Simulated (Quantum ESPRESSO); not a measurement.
Write the native input for Quantum ESPRESSO 7.5 that does the following.

```yaml
Task: single point
Functional: PBE
Potentials_or_basis: SSSP 1.3 efficiency PBE
Cutoff: 816 eV
Density_cutoff: 5987 eV
k_mesh: 5 × 5 × 5
Occupations: fermi-dirac, width 0.05 eV
Spin: no spin polarisation
Mixing_beta: 0.5
Most_SCF_iterations: 120
SCF_threshold: 1.4e-09 Ry
```

The system is ZnAg6.

```
Zn Ag
1.0
     5.05392    0.00000    0.00000
     0.00000    5.05392    0.00000
     0.00000    0.00000    5.05392
Zn Ag
1 6
Direct
  0.00000 0.00000 0.00000
  0.20700 0.50000 0.50000
  0.50000 0.20700 0.50000
  0.79300 0.50000 0.50000
  0.50000 0.79300 0.50000
  0.50000 0.50000 0.20700
  0.50000 0.50000 0.79300
```

The cell was built by a generator and needn't be a form met in nature.

These files were run (other wordings do the same):

pw.in

```
&CONTROL
  calculation = 'scf'
  prefix = 'pwscf'
  outdir = './tmp'
  pseudo_dir = './pseudo'
  tprnfor = .true.
  tstress = .true.
  disk_io = 'nowf'
/
&SYSTEM
  ibrav = 0
  nat = 7
  ntyp = 2
  ecutwfc = 60
  ecutrho = 440
  nbnd = 85
  occupations = 'smearing'
  smearing = 'fd'
  degauss = 0.00367493
/
&ELECTRONS
  conv_thr = 1.4d-09
  electron_maxstep = 120
  mixing_beta = 0.5
/
ATOMIC_SPECIES
Zn    65.3800 Zn_pbe_v1.uspp.F.UPF
Ag   107.8682 Ag_ONCV_PBE-1.0.oncvpsp.upf
CELL_PARAMETERS angstrom
   5.0539184900    0.0000000000    0.0000000000
   0.0000000000    5.0539184900    0.0000000000
   0.0000000000    0.0000000000    5.0539184900
ATOMIC_POSITIONS crystal
Zn     0.0000000000    0.0000000000    0.0000000000
Ag     0.2070000000    0.5000000000    0.5000000000
Ag     0.5000000000    0.2070000000    0.5000000000
Ag     0.7930000000    0.5000000000    0.5000000000
Ag     0.5000000000    0.7930000000    0.5000000000
Ag     0.5000000000    0.5000000000    0.2070000000
Ag     0.5000000000    0.5000000000    0.7930000000
K_POINTS automatic
5 5 5 0 0 0
```

Potentials or basis: SSSP 1.3 efficiency PBE.

The run is started by

```bash
$ OMP_NUM_THREADS=1 pw.x -in pw.in > pw.out
```

Results of the run:

The pressure is 150.1 GPa. The largest force is 21.457 eV/Å. The band gap on the k mesh is none (metal or under the smearing width).

Caveat: the pressure on the cell as given is tens of GPa; forces of over 1 eV/Å show positions far from the minimum, so gaps and moduli don't describe the material at rest.

Run time: 100 s on 1 thread of Intel(R) Xeon(R) Platinum 8488C (Sapphire Rapids), with other jobs on the host, peak memory 0.61 GiB.
